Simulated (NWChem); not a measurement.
Species: ethylene glycol (C2H6O2); SMILES OCCO

```xyz
10

O     -0.5854    -1.2983    -0.1735
C      0.6018    -0.6786     0.2661
C      0.5721     0.7317    -0.2799
O     -0.5727     1.4075     0.1481
H     -0.7204    -2.1096     0.3237
H      0.6459    -0.6349     1.3716
H      1.5061    -1.2094    -0.0924
H      1.4554     1.2877     0.0732
H      0.6346     0.6835    -1.3872
H     -1.3008     0.7902    -0.0032
```
Atoms are numbered in this order, from 1.

Program: NWChem. Medium grid unless said otherwise, to which SCAN and Minnesota functionals are sensitive. Coordinates come from a PBE0/def2-SVP optimisation. Total energies of different functionals are on different scales.

```tsv
level	energy (Ha)	highest occupied level (eV)	orbital gap (eV)	dipole (D)
B3LYP/def2-SVP	-230.0789	-7.12	8.20	2.56
PBE/def2-SVP	-229.8068	-5.65	6.18	2.46
TPSS/def2-SVP	-230.1046	-5.79	6.58	2.49
KT2/def2-SVP	-233.5510	[?]	[?]	2.40
LDA (Slater exchange, VWN5)/def2-SVP	-228.2562	-5.74	6.15	2.56
M05-2X/def2-SVP	-230.0321	-9.14	11.74	2.70
PBE0/def2-SVP	-229.8240	-7.42	8.91	2.60
revPBE/def2-SVP	-230.0032	-5.61	6.19	2.44
RPBE/def2-SVP	-230.0694	-5.62	6.13	2.43
```

What belongs in the gaps?


- KT2/def2-SVP, highest occupied level (eV): -5.85
- KT2/def2-SVP, orbital gap (eV): 6.37
